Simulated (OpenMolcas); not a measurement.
**Pd²⁺ among point charges: CASSCF levels and susceptibility**

How does a field of 6 point charges split the states of Pd²⁺, and what χT follows?

The numbers are computed with OpenMolcas 26.06 (state-averaged CASSCF, spin-orbit coupling by RASSI with atomic mean-field integrals), except any that are marked as measured or tabulated.

1 further run of the same task is left out (it didn't finish).

**1. Starting point**

```
Species                           : Pd²⁺ (palladium, Z = 46, 44 electrons)
Basis                             : ANO-RCC-VDZP [6s5p3d1f], 43 functions
Scalar Hamiltonian                : DKH2, point nucleus
Inactive shells                   : 1s 2s 2p 3s 3p 3d 4s 4p
Active space                      : 8 electrons in 5 orbitals (4d)
Some configurations of this space : 4d⁸
Orbitals                          : optimised for each spin and parity, averaged over all roots
```

The outer shells:

4d8
```
4d [↑↓][↑↓][↑↓][↑ ][↑ ]
```

The ion sits among 6 point charges of -1.5 e arranged as a tetragonal octahedron (D4h), 1.83 Å from the ion, with the axial distance 1.903 Å. The active orbitals were held to one l.

The work runs as a chain of OpenMolcas steps in one folder; each step below is one input file. Labels, J, g values, rates, χT and fits are worked out afterwards by a script from the matrices that RASSI stores. The input lists half of the charges; inversion (Group=XYZ) makes the rest.

**2. Basis and integrals**

File a.inp:

```
&GATEWAY
Coord
1

Pd 0.0 0.0 0.0
Basis=ANO-RCC-VDZP
Group=XYZ
NoMove
AngMom=0.0 0.0 0.0
AMFI
XField
3 Angstrom 0
1.830000 0.000000 0.000000 -1.500000
0.000000 1.830000 0.000000 -1.500000
0.000000 0.000000 1.903200 -1.500000
&SEWARD
```

On the command line:

```console
OMP_NUM_THREADS=1 MOLCAS_MEM=1689 MOLCAS_PROJECT=a pymolcas a.inp > a.log
```

The log of the run:

```text
Basis set label: PD.ANO-RCC...6S5P3D1F.

      Electronic valence basis set:
      ------------------
      Associated Effective Charge  46.000000 au
      Associated Actual Charge     46.000000 au
      Nuclear Model: Point charge

      Shell  nPrim  nBasis  Cartesian Spherical Contaminant
         s      21       6        X
         p      18       5        X
         d      13       3                 X
         f       6       1                 X
                  Relativistic Douglas-Kroll-Hess integrals:
                    - DKH order of Hamiltonian: 2
                    - DKH order of Properties : 0
                  Atomic mean-field integrals
```

**3. Reference wave functions, triplets of even parity, 10 roots**

File a.inp:

```
&RASSCF
FileOrb=start.orb
Symmetry=1
Spin=3
nActEl=8 0 0
Inactive=9 9
Ras2=5 0
CIRoot=10 10 1
SDav=10
CIMx=300
Iter=120 100
PrWF=0.3
OrbListing=Nothing
MaxOrb=0
SupSym
1
15 4 5 6 7 8 10 11 12 13 14 17 18 19 20 21
0
>>> COPY $Project.JobIph JOB001
```

start.orb holds the contracted functions of the basis, ordered by shell, or the orbitals of the step before.

The log of the run, cut to the lines that bear on the results:

```text
[...]
      Number of active orbitals                  5
[...]
      Spin quantum number                      1.0
[...]
      Active orbitals                            5   0
[...]
      Number of CSFs                            10
      Number of root(s) required                10
[...]
      Convergence after  9 iterations
[...]
      Natural orbitals and occupation numbers for root  1
      sym 1:   2.000000   2.000000   1.000000   2.000000   1.000000
      Natural orbitals and occupation numbers for root  2
      sym 1:   2.000000   1.022936   1.022936   1.977064   1.977064
      Natural orbitals and occupation numbers for root  3
      sym 1:   1.977064   2.000000   1.977064   1.022936   1.022936
::    RASSCF root number  1 Total energy:  -5046.24766993
::    RASSCF root number  2 Total energy:  -5046.20166734
::    RASSCF root number  3 Total energy:  -5046.20166734
[...]
::    RASSCF root number  7 Total energy:  -5046.16742864
::    RASSCF root number  8 Total energy:  -5046.11958462
::    RASSCF root number  9 Total energy:  -5046.11783932
::    RASSCF root number 10 Total energy:  -5046.11783932
```

**4. Reference wave functions, singlets of even parity, 15 roots**

File a.inp:

```
&RASSCF
FileOrb=start.orb
Symmetry=1
Spin=1
nActEl=8 0 0
Inactive=9 9
Ras2=5 0
CIRoot=15 15 1
SDav=15
CIMx=300
Iter=120 100
PrWF=0.3
OrbListing=Nothing
MaxOrb=0
SupSym
1
15 4 5 6 7 8 10 11 12 13 14 17 18 19 20 21
0
>>> COPY $Project.JobIph JOB002
```

On the command line:

```console
OMP_NUM_THREADS=1 MOLCAS_MEM=1689 MOLCAS_PROJECT=a pymolcas a.inp > a.log
```

The log of the run, cut to the lines that bear on the results:

```text
[...]
      Number of active orbitals                  5
[...]
      Spin quantum number                      0.0
[...]
      Active orbitals                            5   0
[...]
      Number of CSFs                            15
      Number of root(s) required                15
[...]
      Convergence after  7 iterations
[...]
      Natural orbitals and occupation numbers for root  1
      sym 1:   1.391097   1.982230   0.658756   1.982230   1.985687
      Natural orbitals and occupation numbers for root  2
      sym 1:   1.020913   1.979087   1.020913   1.979087   2.000000
      Natural orbitals and occupation numbers for root  3
      sym 1:   1.837450   1.162550   1.162550   1.837450   2.000000
::    RASSCF root number  1 Total energy:  -5046.18117630
::    RASSCF root number  2 Total energy:  -5046.17902162
::    RASSCF root number  3 Total energy:  -5046.13857634
[...]
::    RASSCF root number 12 Total energy:  -5046.08080251
::    RASSCF root number 13 Total energy:  -5046.07721666
::    RASSCF root number 14 Total energy:  -5046.07565128
::    RASSCF root number 15 Total energy:  -5045.97046171
```

**5. State interaction with spin-orbit coupling**

File a.inp:

```
&RASSI
NrOfJobIphs=2 10 15
1 2 3 4 5 6 7 8 9 10
1 2 3 4 5 6 7 8 9 10 11 12 13 14 15
IphNames
JOB001
JOB002
EJob
SpinOrbit
DIPRint=1.0
SOCoupling=1000.0
Subsets=2
Property=9
'ANGMOM' 1 'ANGMOM' 2 'ANGMOM' 3 'MLTPL  1' 1 'MLTPL  1' 2 'MLTPL  1' 3
'AMFI' 1 'AMFI' 2 'AMFI' 3
SOProperty=3
'ANGMOM' 1 'ANGMOM' 2 'ANGMOM' 3
```

The log of the run:

```text
SPIN-FREE ENERGIES:
  (Shifted by EMIN (a.u.) =      -5046.2476699319)

 SF State       Relative EMIN(au)   Rel lowest level(eV)    D:o, cm**(-1)      L_eff

     1             0.0000000000        0.0000000000              0.0000         3.0
     2             0.0460025934        1.2517943379          10096.4022         3.0
     3             0.0460025934        1.2517943379          10096.4022         3.0
     4             0.0495375917        1.3479865404          10872.2447         3.0
    11             0.0664936349        1.8093839832          14593.6660         2.7
    12             0.0686483103        1.8680156877          15066.5626         2.7
     5             0.0732341667        1.9928031978          16073.0418         2.6
     7             0.0802412922        2.1834767951          17610.9280         2.8
     6             0.0802412922        2.1834767951          17610.9280         2.8
    13             0.1090935927        2.9685878883          23943.2760         2.5
    14             0.1090935927        2.9685878883          23943.2760         2.5
    15             0.1129957593        3.0747712501          24799.7026         2.5
    16             0.1148635068        3.1255952494          25209.6258         3.8
    17             0.1225993313        3.3360977581          26907.4430         4.0
     8             0.1280853166        3.4853790219          28111.4776         1.7
    10             0.1298306135        3.5328709707          28494.5260         1.4
     9             0.1298306135        3.5328709707          28494.5260         1.4
    18             0.1368588827        3.7241199175          30037.0528         3.9
    19             0.1368588827        3.7241199175          30037.0528         3.9
    20             0.1635981092        4.4517313391          35905.6347         3.5
    21             0.1668674219        4.5406938699          36623.1659         3.7
    22             0.1668674219        4.5406938699          36623.1659         3.7
    23             0.1704532762        4.6382699344          37410.1699         3.5
    24             0.1720186503        4.6808659352          37753.7299         3.7
    25             0.2772082266        7.5432201259          60840.1734         0.8
     Dipole printing threshold changed to   1.00000000E+00
Eigenvalues of complex Hamiltonian:
   -----------------------------------
  (Shifted by EMIN (a.u.) =      -5046.2476699319)

 SO State       Relative EMIN(au)   Rel lowest level(eV)    D:o, cm**(-1)     J-value

     1            -0.0024431114        0.0000000000              0.0000         3.0
     2            -0.0024184564        0.0006708946              5.4111         2.7
     3            -0.0024184564        0.0006708946              5.4111         2.7
     4             0.0389126192        1.1253467568           9076.5337         2.5
     5             0.0415475783        1.1970476466           9654.8404         2.1
     6             0.0420472366        1.2106440419           9764.5027         3.1
     7             0.0443095602        1.2722050045          10261.0254         3.0
     8             0.0443095602        1.2722050045          10261.0254         3.0
     9             0.0488193250        1.3949219549          11250.8043         2.3
    10             0.0493772600        1.4101041393          11373.2569         2.5
    11             0.0493772600        1.4101041393          11373.2569         2.5
    12             0.0506008864        1.4434007113          11641.8119         2.4
    13             0.0603651257        1.7090991966          13784.8147         2.4
    14             0.0654708520        1.8480330882          14905.3921         2.1
    15             0.0691161866        1.9472276953          15705.4505         2.9
    16             0.0720846592        2.0280039515          16356.9550         2.7
    17             0.0720846592        2.0280039515          16356.9550         2.7
    18             0.0780724028        2.1909387540          17671.1128         2.5
    19             0.0828333732        2.3204913597          18716.0250         2.0
    20             0.0828333732        2.3204913597          18716.0250         2.0
    21             0.0838766570        2.3488805576          18944.9993         1.9
    22             0.0874379758        2.4457889774          19726.6185         1.9
    23             0.0899520984        2.5142017410          20278.4046         1.6
    24             0.1048192299        2.9187569963          23541.3628         2.0
    25             0.1048192299        2.9187569963          23541.3628         2.0
    26             0.1076598424        2.9960540003          24164.8052         1.5
    27             0.1159398144        3.2213635176          25982.0490         3.1
    28             0.1229177551        3.4112429574          27513.5300         1.5
    29             0.1276249836        3.5393331713          28546.6472         2.2
    30             0.1283521985        3.5591216952          28706.2524         1.2
    31             0.1298391948        3.5995849262          29032.6104         2.1
    32             0.1298391948        3.5995849262          29032.6104         2.1
    33             0.1324226971        3.6698856057          29599.6236         1.6
    34             0.1324226971        3.6698856057          29599.6236         1.6
    35             0.1327925945        3.6799510269          29680.8067         1.2
    36             0.1329800079        3.6850508054          29721.9392         0.9
    37             0.1334599906        3.6981117983          29827.2832         1.5
    38             0.1386116118        3.8382945523          30957.9334         3.6
    39             0.1386116118        3.8382945523          30957.9334         3.6
    40             0.1647255620        4.5488913375          36689.2829         2.7
    41             0.1678723417        4.6345195754          37379.9213         2.8
Weights of the five most important spin-orbit-free states for each spin-orbit state.

 SO State  Total energy (au)           Spin-free states, spin, and weights
 -------------------------------------------------------------------------------------------------------
    1        -0.002443       1 1.0  0.9582    2 1.0  0.0189    3 1.0  0.0189   15 0.0  0.0028    7 1.0  0.0004
    2        -0.002418       1 1.0  0.9590    3 1.0  0.0199    4 1.0  0.0175   13 0.0  0.0023   14 0.0  0.0005
    3        -0.002418       1 1.0  0.9590    2 1.0  0.0199    4 1.0  0.0175   14 0.0  0.0023   13 0.0  0.0005
    4         0.038913       3 1.0  0.4544    2 1.0  0.4544   11 0.0  0.0534    5 1.0  0.0205    6 1.0  0.0061
    5         0.041548       3 1.0  0.4794    2 1.0  0.4794    7 1.0  0.0175    6 1.0  0.0175   17 0.0  0.0045
    6         0.042047       4 1.0  0.4693    2 1.0  0.2015    3 1.0  0.2015   12 0.0  0.0829    6 1.0  0.0201
    7         0.044310       3 1.0  0.4542    2 1.0  0.3186    4 1.0  0.1677    5 1.0  0.0366    7 1.0  0.0084
    8         0.044310       2 1.0  0.4542    3 1.0  0.3186    4 1.0  0.1677    5 1.0  0.0366    6 1.0  0.0084
    9         0.048819       2 1.0  0.4621    3 1.0  0.4621    1 1.0  0.0373    6 1.0  0.0145    7 1.0  0.0145
   10         0.049377       4 1.0  0.7650    3 1.0  0.0809    2 1.0  0.0786    1 1.0  0.0303    6 1.0  0.0160
   11         0.049377       4 1.0  0.7650    2 1.0  0.0809    3 1.0  0.0786    1 1.0  0.0303    7 1.0  0.0160
   12         0.050601       4 1.0  0.4511    2 1.0  0.2732    3 1.0  0.2732    6 1.0  0.0012    7 1.0  0.0012
```

Time for these steps: 5.5 s (1 thread, shared host).

States without spin-orbit coupling:

| state | degeneracy | E (cm-1) | free-ion L (%) |
| --- | --- | --- | --- |
| 3B1 | 1 | 0 | F (100) |
| 3E | 2 | 10096 | F (99) |
| 3B2 | 1 | 10872 | F (100) |
| 1A1 | 1 | 14594 | D (69) |
| 1B1 | 1 | 15067 | D (71) |
| 3A2 | 1 | 16073 | F (74) |
| 3E | 2 | 17611 | F (88) |
| 1E | 2 | 23943 | D (79) |
| 1B2 | 1 | 24800 | D (80) |
| 1A1 | 1 | 25210 | G (90) |
| 1A2 | 1 | 26907 | G (100) |
| 3A2 | 1 | 28111 | P (74) |
| 3E | 2 | 28495 | P (88) |
| 1E | 2 | 30037 | G (97) |
| 1A1 | 1 | 35906 | G (73) |
| 1E | 2 | 36623 | G (81) |
| 1B1 | 1 | 37410 | G (71) |
| 1B2 | 1 | 37754 | G (80) |
| 1A1 | 1 | 60840 | S (93) |

With spin-orbit coupling:

```tsv
E (cm-1)	Degeneracy	Label	2S+1	g
0.0	1	B2	3	
5.4	2	E	3	0.00 0.00 4.99
9077	1	A1	3	
9655	1	A2	3	
9765	1	B1	3	
10261	2	E	3	0.00 0.00 1.32
11251	1	B2	3	
11373	2	E	3	0.00 0.00 2.80
11642	1	B1	3	
13785	1	A1	1	
14905	1	B1	1	
15705	1	A1	3	
16357	2	E	3	0.00 0.00 2.06
17671	1	A2	3	
18716	2	E	3	0.00 0.00 0.21
18945	1	B2	3	
19727	1	A1	3	
20278	1	B1	3	
23541	2	E	1	0.00 0.00 0.99
24165	1	B2	1	
25982	1	A1	1	
27514	1	A2	1	
28547	1	A1	3	
28706	1	B1	3
```

Principal g values are given for doublets only; a zero marks a field direction without first-order Zeeman splitting.

Powder χT (cm³ K/mol): 0.80 at 2 K, 1.36 at 5 K, 1.53 at 10 K, 1.57 at 20 K, 1.59 at 50 K, 1.60 at 100 K, 1.61 at 150 K, 1.62 at 200 K, 1.63 at 250 K, 1.64 at 300 K.

Orbitals of the lowest block (energies include the constant potential of the surroundings):

| shell | space | energy (hartree) | mean occupation | ⟨r²⟩ (bohr²) |
| --- | --- | --- | --- | --- |
| 1s | inactive | -897.4424 | 2.000 | 0.00133 |
| 2s | inactive | -132.7664 | 2.000 | 0.0224 |
| 2p | inactive | -118.6997 | 6.000 | 0.0177 |
| 3s | inactive | -23.9645 | 2.000 | 0.163 |
| 3p | inactive | -19.2077 | 6.000 | 0.165 |
| 3d | inactive | -11.6322 | 10.000 | 0.152 |
| 4s | inactive | -2.2722 | 2.000 | 1.03 |
| 4p | inactive | -0.8141 | 6.000 | 1.23 |
| 4d | RAS2 |  | 8.000 | 2.42 |

**6. Summary of results**

| quantity | value |
| --- | --- |
| method | CASSCF |
| spin-free ground state | 3B1, 1-fold in its orbital part |
| first state of the same spin within the active space | 3E at 10100 cm⁻¹ |
| lowest level | 1-fold B2 |
| next level | 5.4 cm⁻¹ |
| χT at 300 K | 1.64 cm³ K/mol |
| effective moment at 300 K | 3.62 μB |

What this shows: The spin-free ground state (3B1) comes to 100 % from free-ion F terms and keeps the highest spin of the shell. χT at 300 K is 1.64, against 1.00 cm³ K/mol for the spin alone, so orbital moment adds to it. The field of point charges can differ much from that of real complexes. This is an electrostatic model: the charges have no orbitals.

The OpenMolcas run behind this took 5.5 s of wall time on one thread (processor not recorded).
